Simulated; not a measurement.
# CdAs2N6, relaxed

Aim: in CdAs2N6, a structure type of another compound, with these elements put in, relax cell and atoms, then read levels, charges and fields where it ends.

Method: DFT, r2SCAN, no spin polarisation, plane waves, PAW.

**1. The system as given**

The structure is trigonal, space group P-31m (No. 162). Conventional cell: a = 4.854 Å, b = 4.854 Å, c = 4.893 Å, α = 90.00°, β = 90.00°, γ = 120.00°. Cd (site symmetry -3m) has 6 N at 2.31 Å as nearest neighbours. As (site symmetry 32) is surrounded by 6 N at 1.84 Å. N (site symmetry m) is surrounded by 2 As at 1.84 Å and 1 Cd at 2.31 Å.

As a file:

```cif
data_structure
_symmetry_space_group_name_H-M 'P 1'
_symmetry_Int_Tables_number 1
_cell_length_a 4.8538
_cell_length_b 4.8538
_cell_length_c 4.8931
_cell_angle_alpha 90.000
_cell_angle_beta 90.000
_cell_angle_gamma 120.000
_cell_volume 99.84
loop_
_atom_site_label
_atom_site_type_symbol
_atom_site_fract_x
_atom_site_fract_y
_atom_site_fract_z
_atom_site_occupancy
Cd1 Cd 0.00000 0.00000 0.00000 1
As1 As 0.33333 0.66667 0.50000 1
As2 As 0.66667 0.33333 0.50000 1
N1 N 0.62430 0.00000 0.29130 1
N2 N 0.00000 0.62430 0.29130 1
N3 N 0.37570 0.37570 0.29130 1
N4 N 0.00000 0.37570 0.70870 1
N5 N 0.37570 0.00000 0.70870 1
N6 N 0.62430 0.62430 0.70870 1
```

It starts from an earlier solution of the starting cell (checkpoint.read).

**2. The relaxation**

File input.yaml:

```yaml
crystal:
  lattice:
    - [4.853821, 0.0, 0.0]
    - [-2.42691, 4.203534, 0.0]
    - [0.0, 0.0, 4.893139]
  atoms:
    - { symbol: Cd, position: [0.0, 0.0, 0.0] }
    - { symbol: As, position: [0.33333, 0.66667, 0.5] }
    - { symbol: As, position: [0.66667, 0.33333, 0.5] }
    - { symbol: "N", position: [0.6243, 0.0, 0.2913] }
    - { symbol: "N", position: [0.0, 0.6243, 0.2913] }
    - { symbol: "N", position: [0.3757, 0.3757, 0.2913] }
    - { symbol: "N", position: [0.0, 0.3757, 0.7087] }
    - { symbol: "N", position: [0.3757, 0.0, 0.7087] }
    - { symbol: "N", position: [0.6243, 0.6243, 0.7087] }
  symmetry: { tolerance: 0.0003 }
kpoints:
  mp_grid: { grid: [6, 6, 5], shift: [0, 0, 0] }
magnetization:
  spin_polarized: false
scf:
  occupations: { method: cold, width: 0.1937 }
  lower_state_search: "off"
hamiltonian:
  pseudopotentials: { kind: paw }
  xc: r2scan
basis:
  ecutwfc: 500
  fft_grid_basis: typed
relax:
  max_steps: 40
  cell: { p_target: 0.0 }
output:
  forces: true
  stress: true
  eigenvalues: true
  bader: true
  populations: true
  elf: true
  write_potential: true
  volumetric_format: npy
  dos:
    e_range: [-12, 8]
    de: 0.05
    projected: { site_lists: { As: [As], Cd: [Cd], "N": ["N"] } }
  write_density: true
checkpoint:
  read: saved_state
```

Run with:

```sh
$ dft run input.yaml --threads 2 --pin off --max-ram 2560MiB --backend cpu --events-out ev --progress --plain --runs-dir out
```

Log, shortened:

```text
Warning: the atoms were moved onto the symmetric positions of the space group found under crystal.symmetry.tolerance 3.0e-4 (fractional; no operation is sought that the atoms, as they stand in a round, miss by more than twice it, and no atom is moved by as much as it), and the run uses [...]
Warning: RAYON_NUM_THREADS=2 ignored (pool sized by the plan → 2); use --threads N
[...]
Pseudopotentials: kind: paw
Pseudopotential: Cd, paw, valence charge 20, recommended cutoff 500 eV (meta_gga), Cd.paw
Pseudopotential: As, paw, valence charge 15, recommended cutoff 500 eV (meta_gga), As.paw
Pseudopotential: N, paw, valence charge 5, recommended cutoff 500 eV (meta_gga), N.paw
Functional definition: r2SCAN
[...]
Crystal: 9 atoms, lattice volume = 99.836 Å³
Basis set: ecut = 500 eV, 2543 PW (Γ), exchange–correlation on 144×144×144 points (64 copies of the dense FFT grid, shifted against one another)
Bands: 49, of which v1, the nominal top of the filled ones, is band 40 counted from 1 (39 counted from 0)
Symmetry: 12 space group operations
Space group: P-31m (ITA 162), of the structure as read, at distance tolerance 1.4e-3 Å
k-points: 27 of 180
[...]
SCF iter   1: F=—  HF=-20291.044630 eV  |F-HF|=—  |Δ(HF+E_count)|=         —  Δρ=2.69e-3  dr2=2.90e-3  dr2_τ=1.33e-3  ethr=3.72e-6  ⟨swp⟩=2.3  Hψ=7170  notcnv=0
[...]
relax step   1: F+E_penalty+E_count = -20291.04647952 eV  Δ(F+E_penalty+E_count) = +0.000e0 eV  max|allowed force component| = 1.632e0 eV/Å  Δτ_max = 0.0000 Å  P = +16.895 GPa  Ω = 99.836 Å³  (6 SCF iters, dr2 threshold 1.00e-7 eV, accepted)
[...]
relax step   2: F+E_penalty+E_count = -20292.08434436 eV  Δ(F+E_penalty+E_count) = -1.038e0 eV  max|allowed force component| = 7.233e-1 eV/Å  Δτ_max = 0.0482 Å  P = +6.411 GPa  Ω = 100.703 Å³  energy of the carried Pulay correction = -5.011e-4 eV  (7 SCF iters, dr2 threshold 9.00e-7 eV, accepted)
[...]
relax step   3: F+E_penalty+E_count = -20292.56705137 eV  Δ(F+E_penalty+E_count) = -4.827e-1 eV  max|allowed force component| = 4.111e-1 eV/Å  Δτ_max = 0.0392 Å  P = +1.608 GPa  Ω = 99.808 Å³  energy of the carried Pulay correction = +1.580e-5 eV  (6 SCF iters, dr2 threshold 9.00e-7 eV, accepted)
[... from here on, the SCF cycles and remarks between the steps are left out ...]
```

**3. More of the same log: semilocal partner**

Output, continued:

```text
relax step   4: F+E_penalty+E_count = -20292.90856219 eV  Δ(F+E_penalty+E_count) = -3.415e-1 eV  max|allowed force component| = 3.958e-1 eV/Å  Δτ_max = 0.0670 Å  P = +0.407 GPa  Ω = 97.468 Å³  energy of the carried Pulay correction = +1.390e-3 eV  (7 SCF iters, dr2 threshold 9.00e-7 eV, accepted)
relax step   5: F+E_penalty+E_count = -20293.41952417 eV  Δ(F+E_penalty+E_count) = -5.110e-1 eV  max|allowed force component| = 7.041e-1 eV/Å  Δτ_max = 0.1185 Å  P = +1.935 GPa  Ω = 94.332 Å³  energy of the carried Pulay correction = +3.285e-3 eV  (7 SCF iters, dr2 threshold 9.00e-7 eV, accepted)
relax step   6: F+E_penalty+E_count = -20294.59175030 eV  Δ(F+E_penalty+E_count) = -1.172e0 eV  max|allowed force component| = 1.908e0 eV/Å  Δτ_max = 0.1447 Å  P = +4.612 GPa  Ω = 90.857 Å³  energy of the carried Pulay correction = +5.456e-3 eV  (8 SCF iters, dr2 threshold 9.00e-7 eV, accepted)
relax step   7: F+E_penalty+E_count = -20297.21694982 eV  Δ(F+E_penalty+E_count) = -2.625e0 eV  max|allowed force component| = 2.077e0 eV/Å  Δτ_max = 0.1946 Å  P = +4.564 GPa  Ω = 88.111 Å³  energy of the carried Pulay correction = +7.230e-3 eV  (10 SCF iters, dr2 threshold 9.00e-7 eV, accepted)
relax step   8: F+E_penalty+E_count = -20297.48147917 eV  Δ(F+E_penalty+E_count) = -2.645e-1 eV  max|allowed force component| = 2.596e0 eV/Å  Δτ_max = 0.1963 Å  P = +19.592 GPa  Ω = 88.293 Å³  energy of the carried Pulay correction = +7.111e-3 eV  (9 SCF iters, dr2 threshold 9.00e-7 eV, accepted)
relax step   9: F+E_penalty+E_count = -20297.48141672 eV  Δ(F+E_penalty+E_count) = +6.245e-5 eV  max|allowed force component| = 9.619e-1 eV/Å  Δτ_max = 0.0748 Å  P = -7.664 GPa  Ω = 95.023 Å³  energy of the carried Pulay correction = +2.862e-3 eV  (6 SCF iters, dr2 threshold 9.00e-7 eV, accepted)
relax step  10: F+E_penalty+E_count = -20298.04216515 eV  Δ(F+E_penalty+E_count) = -5.607e-1 eV  max|allowed force component| = 1.006e0 eV/Å  Δτ_max = 0.0390 Å  P = -2.370 GPa  Ω = 91.965 Å³  energy of the carried Pulay correction = +4.755e-3 eV  (8 SCF iters, dr2 threshold 9.00e-7 eV, accepted)
relax step  11: F+E_penalty+E_count = -20298.16355325 eV  Δ(F+E_penalty+E_count) = -1.214e-1 eV  max|allowed force component| = 4.047e-1 eV/Å  Δτ_max = 0.0620 Å  P = +1.647 GPa  Ω = 91.607 Å³  energy of the carried Pulay correction = +4.981e-3 eV  (7 SCF iters, dr2 threshold 9.00e-7 eV, accepted)
relax step  12: F+E_penalty+E_count = -20298.08111714 eV  Δ(F+E_penalty+E_count) = +8.244e-2 eV  max|allowed force component| = 8.752e-1 eV/Å  Δτ_max = 0.0571 Å  P = +5.024 GPa  Ω = 92.306 Å³  energy of the carried Pulay correction = +4.542e-3 eV  (6 SCF iters, dr2 threshold 9.00e-7 eV, rejected (line search))
relax step  13: F+E_penalty+E_count = -20298.20726834 eV  Δ(F+E_penalty+E_count) = -4.372e-2 eV  max|allowed force component| = 6.298e-2 eV/Å  Δτ_max = 0.0265 Å  P = -0.140 GPa  Ω = 92.834 Å³  energy of the carried Pulay correction = +4.212e-3 eV  (10 SCF iters, accepted)
relax step  14: F+E_penalty+E_count = -20298.20818635 eV  Δ(F+E_penalty+E_count) = -9.180e-4 eV  max|allowed force component| = 1.046e-2 eV/Å  Δτ_max = 0.0025 Å  P = +0.171 GPa  Ω = 92.842 Å³  energy of the carried Pulay correction = +4.206e-3 eV  (4 SCF iters, dr2 threshold 9.00e-7 eV, accepted)
relax step  15: F+E_penalty+E_count = -20298.20827162 eV  Δ(F+E_penalty+E_count) = -8.527e-5 eV  max|allowed force component| = 4.543e-4 eV/Å  Δτ_max = 0.0017 Å  P = +0.047 GPa  Ω = 93.008 Å³  energy of the carried Pulay correction = +4.103e-3 eV  (6 SCF iters, dr2 threshold 1.56e-7 eV, accepted)
relax step  16: F+E_penalty+E_count = -20298.22438376 eV  Δ(F+E_penalty+E_count) = -1.611e-2 eV  max|allowed force component| = 8.715e-4 eV/Å  Δτ_max = 0.0000 Å  P = +0.347 GPa  Ω = 93.008 Å³  stress off target by 5.06e-1 GPa  SCF on the basis re-selected at this cell (its energy is not comparable with the rows above)  (7 SCF iters)
relax step  17: F+E_penalty+E_count = -20298.22471715 eV  Δ(F+E_penalty+E_count) = -3.334e-4 eV  max|allowed force component| = 1.084e-3 eV/Å  Δτ_max = 0.0023 Å  P = +0.014 GPa  Ω = 93.387 Å³  energy of the carried Pulay correction = -2.112e-4 eV  (5 SCF iters, dr2 threshold 6.40e-7 eV, accepted)
iter 1 solved again at ethr=3.01e-8 eV; its pass at ethr=3.10e-3 eV (dr2=2.41e-5 eV) is discarded
SCF iter   1: F=—  HF=-20298.224934 eV  |F-HF|=—  |Δ(HF+E_count)|=         —  Δρ=2.06e-5  dr2=4.83e-7  dr2_τ=6.60e-8  ethr=3.01e-8  ⟨swp⟩=4.0  Hψ=8256  notcnv=0
preconditioner: auto → Kerker (q_TF=auto, 2.659 Å⁻¹)  [metal: Δε(μ)=0.070 eV  Ē_g=13.625 eV  σ=0.194 eV  W_gap=0.23  n_scr=26 (ndim 8)  ℏωp=27.7 eV  f_vac=0.013  D(μ)=0.87/eV (n_scr^D=0)]
SCF iter   2: F=—  HF=-20298.224939 eV  |F-HF|=—  |Δ(HF+E_count)|=   4.69e-6  S|Δr|=    0.00e0  Δρ=1.38e-5  dr2=2.72e-7  dr2_τ=1.16e-8  ethr=6.04e-10  ⟨swp⟩=1.3  Hψ=1349  notcnv=0
SCF iter   3: F=—  HF=-20298.224939 eV  |F-HF|=—  |Δ(HF+E_count)|=   5.09e-9  S|Δr|=    0.00e0  Δρ=3.49e-6  dr2=1.24e-8  dr2_τ=2.80e-9  ethr=3.40e-10  ⟨swp⟩=2.0  Hψ=1731  notcnv=0
SCF iter   4: F=—  HF=-20298.224939 eV  |F-HF|=—  |Δ(HF+E_count)|=   2.55e-9  S|Δr|=    0.00e0  Δρ=1.86e-6  dr2=1.20e-9  dr2_τ=3.31e-10  ethr=1.55e-11  ⟨swp⟩=2.0  Hψ=2297  notcnv=0
SCF iter   5: F=-20298.224939 eV  HF=-20298.224939 eV  |F-HF|=1.46e-11  |Δ(HF+E_count)|=   1.17e-9  S|Δr|=    0.00e0  Δρ=2.84e-7  dr2=4.28e-11  dr2_τ=7.71e-12  ethr=1.00e-12  ⟨swp⟩=4.8  Hψ=6632  notcnv=0
SCF 18 converged in 5 iterations: F = -20298.224939 eV  dr2 = 4.28e-11
relax step  18: F+E_penalty+E_count = -20298.22493864 eV  Δ(F+E_penalty+E_count) = -2.215e-4 eV  max|allowed force component| = 9.739e-4 eV/Å  Δτ_max = 0.0000 Å  P = +0.014 GPa  Ω = 93.387 Å³  stress off target by 2.81e-2 GPa  SCF on the basis re-selected at this cell (its energy is not comparable with the rows above)  (5 SCF iters)
basis re-selected at this cell: Δ(F+E_penalty+E_count) = -2.215e-4 eV, ΔP = +0.000 GPa vs the last step (what re-selecting the basis moved, of the pressure what is left beyond the Pulay correction that the steps carried, after the strain that the cell walked since its last selection, with what the two solves' SCF thresholds leave and, on support functions, any second-order correction that the steps lacked; it is no measure of the basis error at this ecutwfc). This SCF's stress stands 2.81e-2 GPa from its target on what of the cell is left free (relax.cell.stress_tol is 5.00e-2 GPa) and its largest allowed force component is 9.74e-4 eV/Å (relax.f_tol is 1.00e-2 eV/Å): within both
SCF converged after 5 iterations
Stability not checked: this state was not tested for a lower state beside it, because cold or Methfessel-Paxton smearing, or corrected tetrahedra, fill the levels in a way that the test cannot read (fill_not_monotonic; see scf.lower_state_search)
Free energy (F): -20298.224939 eV
Harris-Foulkes:  -20298.224939 eV  (|F-HF|=1.46e-11)
Internal energy: -20298.228010 eV  (E = F + TS)
E sigma→0 (E₀):  -20298.225962 eV
Entropy (-TS):   0.003071 eV (0.341 meV/atom)
Fermi energy:    13.349636 eV
--- Per-component energies (eV) ---
  E_band       = -790.599087
  E_kinetic    = 1498.245746
  E_local      = -7001.204685  (includes V_loc(G=0)·N_el)
  E_nonlocal   = -1023.253332
  E_hartree    = 3425.259033
  E_xc         = -670.503161
  E_vxc        = -918.435422  (∫ρ·V_xc dr)
  E_paw        = -8582.401118  (= ΣΔE_a)
  E_vpaw       = -252.479579  (= ΣTr[D̂ρ^β])
  E_aug_tail   = 0.000109  (compensation charges beyond the density's cutoff)
  E_vtau       = 56.009945  (kinetic-family band-sum trace: ∫τ·v_τ [+ j·A + Jᵃ·Aᵃ] dr)
  E_ewald      = -7940.713628
  E_core_change = -3.656974  (= ΣΔE_core)
  E_smearing   = 0.003071  (= −TS)
  E_closure    = 0.000000  (closes the sum)
  Σ components = -20298.224939   (vs F -20298.224939, Δ=0.00e0)
--- Forces (eV/Å), atoms counted from 1 ---
  atom   1  Cd     0.00000000     0.00000000     0.00000000
  atom   2  As     0.00000000     0.00000000     0.00000000
  atom   3  As    -0.00000000    -0.00000000    -0.00000000
  atom   4  N     -0.00097385     0.00000000     0.00073478
  atom   5  N      0.00048693    -0.00084338     0.00073478
  atom   6  N      0.00048693     0.00084338     0.00073478
  atom   7  N     -0.00048693     0.00084338    -0.00073478
  atom   8  N      0.00097385    -0.00000000    -0.00073478
  atom   9  N     -0.00048693    -0.00084338    -0.00073478
  max |Σ_I F_I| component: 2.43e-17 eV/Å
--- Stress (GPa, compression-positive) ---
        0.028144      -0.000000      -0.000000
       -0.000000       0.028144      -0.000000
       -0.000000      -0.000000      -0.012810
  P = ⅓ Tr σ = 0.0145 GPa (0.145 kbar)
--- Band table (eV; the first three rows and the last of 27) ---
  k-point 0: bands = ["-92.2037", "-52.5041", "-52.3115", "-52.3115", "-25.1785", "-25.1785", "-25.1687", "-25.1687", "-25.1465", "-25.1465", "-25.1393", "-25.1393", "-25.1286", "-25.1191", "-9.6884", "-7.5334", "-7.5334", "-1.3143", "-0.1497", "0.4115", "0.8841", "0.8841", "3.8794", "3.8794", "4.0952", "4.4157", "4.4157", "4.5485", "4.5485", "5.4870", "5.4870", "7.6076", "8.1760", "8.4437", "8.4437", "8.7944", "11.6487", "11.6487", "12.0355", "13.0261", "13.0261", "14.1556", "16.0421", "16.0421", "16.3231", "19.7125", "20.4492", "20.4492", "21.5507"]
  k-point 1: bands = ["-92.2037", "-52.5048", "-52.3114", "-52.3114", "-25.1784", "-25.1784", "-25.1691", "-25.1691", "-25.1474", "-25.1474", "-25.1400", "-25.1400", "-25.1270", "-25.1175", "-9.3879", "-7.3567", "-7.3567", "-2.8002", "-0.9118", "0.0444", "0.0444", "3.3376", "3.7064", "3.7064", "4.2084", "4.4139", "4.4139", "4.4714", "4.4714", "5.5737", "6.9243", "6.9243", "8.2268", "8.4109", "8.4109", "9.1405", "10.7988", "10.7988", "13.0323", "13.0323", "13.9558", "14.5266", "15.9428", "17.4772", "17.4772", "18.4608", "19.4229", "19.5869", "19.5869"]
  k-point 2: bands = ["-92.2037", "-52.5060", "-52.3113", "-52.3113", "-25.1781", "-25.1781", "-25.1698", "-25.1698", "-25.1487", "-25.1487", "-25.1410", "-25.1410", "-25.1242", "-25.1149", "-8.7017", "-7.0227", "-7.0227", "-4.8551", "-1.1327", "-1.1327", "0.1608", "3.0504", "3.8174", "3.8174", "4.3435", "4.4181", "4.4181", "4.9331", "4.9331", "6.0775", "6.9708", "6.9708", "8.0326", "8.9338", "8.9338", "10.1338", "10.2996", "10.2996", "13.2808", "13.5957", "13.5957", "14.6500", "16.7973", "18.0438", "18.3101", "18.3101", "18.4418", "19.5755", "19.5755"]
  k-point 26: bands = ["-92.2037", "-52.5048", "-52.3114", "-52.3114", "-25.1852", "-25.1738", "-25.1738", "-25.1602", "-25.1511", "-25.1445", "-25.1445", "-25.1380", "-25.1214", "-25.1214", "-8.5088", "-8.5088", "-7.4156", "-1.9793", "-1.9793", "0.3395", "1.5619", "1.5619", "3.1714", "4.2073", "4.3013", "4.3013", "4.3733", "4.3733", "6.1161", "6.1161", "6.7092", "7.2591", "7.2591", "7.6783", "8.9093", "8.9093", "11.1173", "11.2071", "11.2071", "12.2753", "15.6460", "15.6460", "15.7028", "17.2187", "17.2187", "17.9711", "18.2143", "21.0253", "21.4349"]
--- Relaxed structure (16 steps of the walk, 15 accepted, 2 SCFs on fresh bases) ---
  F+E_penalty+E_count = -20298.22493864 eV   max|allowed force component| = 9.739e-4 eV/Å   (the final SCF, on the basis selected at the relaxed cell)
  cell:  # Å, volume = 93.3868 Å³
    - [5.448647882095012, -3.2405167825845976e-7, -3.315875871383721e-17]
    - [-2.724323660410521, 4.718667644196399, 8.884864449879079e-18]
    - [-3.342735240247637e-17, -8.956827819780969e-18, 3.632262349129535]
  atoms:
    - { symbol: Cd, position: [6.257705218780341e-20, 9.15638693643662e-19, 4.0769984203868485e-18] }
    - { symbol: As, position: [0.33333333333333326, 0.6666666666666665, 0.5] }
    - { symbol: As, position: [0.6666666666666667, 0.33333333333333326, 0.5] }
    - { symbol: N, position: [0.5639240436671896, -6.762340663737165e-18, 0.16575245740246172] }
    - { symbol: N, position: [-1.65359252383506e-16, 0.5639240436671896, 0.16575245740246172] }
    - { symbol: N, position: [0.43607595633281027, 0.43607595633281004, 0.16575245740246172] }
    - { symbol: N, position: [-2.1845711152944288e-17, 0.43607595633281016, 0.8342475425975382] }
    - { symbol: N, position: [0.43607595633281054, 8.593640694942812e-18, 0.8342475425975382] }
    - { symbol: N, position: [0.5639240436671895, 0.5639240436671894, 0.8342475425975382] }
--- Löwdin populations: 9 sites ---
  site symbol       q [e]
     0     Cd     18.6792
     1     As     13.7100
     2     As     13.7100
     3      N      5.5539
     4      N      5.5539
     5      N      5.5539
     6      N      5.5539
     7      N      5.5539
     8      N      5.5539
  spilling = 0.007218 (of n_electrons = 80.000000)
--- Bader charges: 9 sites ---
  site symbol  charge [e]  shift [e]
     0     Cd      1.0535     0.0024
     1     As      1.9803     0.0132
     2     As      1.9803     0.0132
     3      N     -0.8357     0.0040
     4      N     -0.8357     0.0040
     5      N     -0.8357     0.0040
     6      N     -0.8357     0.0040
     7      N     -0.8357     0.0040
     8      N     -0.8357     0.0040
  estimated error of the sums over rays = 3.1e-4 e
```

It took 2.5 min on 2 threads of Intel Xeon Platinum 8488C (Sapphire Rapids), shared host; peak memory 0.79 GiB.

Step by step:

```csv
step,energy from step 1 (eV/cell),largest force component (eV/Å),pressure (GPa),volume (Å³)
1,0.0000,1.6321,16.90,99.84
2,-1.0379,0.7233,6.41,100.70
3,-1.5206,0.4111,1.61,99.81
4,-1.8621,0.3958,0.41,97.47
5,-2.3730,0.7041,1.94,94.33
6,-3.5453,1.9080,4.61,90.86
7,-6.1705,2.0773,4.56,88.11
8,-6.4350,2.5964,19.59,88.29
9,-6.4349,0.9619,-7.66,95.02
10,-6.9957,1.0063,-2.37,91.97
11,-7.1171,0.4047,1.65,91.61
12x,-7.0346,0.8752,5.02,92.31
13,-7.1608,0.0630,-0.14,92.83
14,-7.1617,0.0105,0.17,92.84
15,-7.1618,0.0005,0.05,93.01
16,-7.1779,0.0009,0.35,93.01
17,-7.1782,0.0011,0.01,93.39
18,-7.1785,0.0010,0.01,93.39
```

Step 1 is the start. Steps 16, 18 repeat the geometry before on a plane-wave basis chosen anew for that cell, so the energy can jump there without any move; the table keeps such jumps. 1 step was tried and not accepted (marked x).

| input's cell | before | after | change |
| --- | --- | --- | --- |
| a (Å) | 4.854 | 5.449 | +12.3 % |
| b (Å) | 4.854 | 5.449 | +12.3 % |
| c (Å) | 4.893 | 3.632 | -25.8 % |
| volume (Å³/atom) | 11.09 | 10.38 | -6.5 % |

The largest move, 0.56 Å, apart from the change of the cell, is shared by several atoms, N8 among them.

**4. Total and projected density of states**

Counts of states in windows (eV from the Fermi level; tetrahedra), total and projected:

```csv
from,to,total,As s,As p,Cd d,N s,N p
-4.5,-4.0,0.86,0.02,0.09,0.02,0.04,0.66
-4.0,-3.5,1.03,0.04,0.10,0.01,0.04,0.76
-3.5,-3.0,1.31,0.04,0.18,0.01,0.04,0.97
-3.0,-2.5,0.94,0.02,0.12,0.01,0.04,0.68
-2.5,-2.0,1.40,0.04,0.13,0.02,0.09,1.02
-2.0,-1.5,1.41,0.04,0.09,0.02,0.10,1.05
-1.5,-1.0,1.37,0.03,0.09,0.01,0.08,1.04
-1.0,-0.5,1.61,0.05,0.08,0.02,0.07,1.29
-0.5,0.0,0.58,0.02,0.02,0.01,0.02,0.48
0.0,0.5,0.29,0.04,0.01,0.00,0.01,0.20
0.5,1.0,0.59,0.11,0.02,0.00,0.07,0.27
1.0,1.5,1.07,0.17,0.05,0.00,0.15,0.42
1.5,2.0,1.22,0.21,0.08,0.00,0.11,0.52
2.0,2.5,1.36,0.24,0.11,0.00,0.08,0.65
2.5,3.0,0.72,0.11,0.06,0.00,0.05,0.34
3.0,3.5,0.68,0.06,0.13,0.00,0.07,0.21
```

**5. Charges**

By element, from the tables in the log (a charge is positive for electrons lost): Löwdin charges also hold the electrons that the projection spills.

```csv
element,atoms,Bader charge (e),Bader volume (Å³),Löwdin charge (e)
Cd,1,+1.05,17.3,+1.32
As,2,+1.98,9.2,+1.29
N,6,-0.84,9.6,-0.55
```

Löwdin charges rest on a small set of atomic orbitals that misses 0.7 % of the electrons, so they need not add up to the cell's charge and can differ from Bader's even in sign.

**6. Maps of the fields**

Maps in the plane spanned by b and c at height 0.000 along a (axes of the input's cell), one cell: b runs left to right (17 points from zero), c bottom to top (11 points), 90° apart. These are the smooth PAW fields, not the true ones near the nuclei.

Valence density. Ten steps from '0' (0.04 e/Å³) to '9' (26.50 e/Å³), finer at the low end (step k begins (100^(k/10) - 1)/99 of the way up):
```
98521245542100258
65311355542000135
22101245532000012
00000123321000000
00000001110000000
00000000111000000
00000001233210000
22100002355421012
65310002455531135
98520012455421258
99621134444311269
```

ELF. Ten even steps from '0' (0.03) to '9' (0.92):
```
76412994375210146
54204991176100134
22114886787200012
11002466764100001
00000011100000000
00000000011100000
11000014676642001
22100027876884112
54310016711994024
76410125734992146
98521677887761258
```

Atoms within 0.2 Å of the plane, in fractions of b and c: Cd at (0.00, 0.00), N at (0.56, 0.17), N at (0.44, 0.83).

(Part 1 of 2 ends here.)
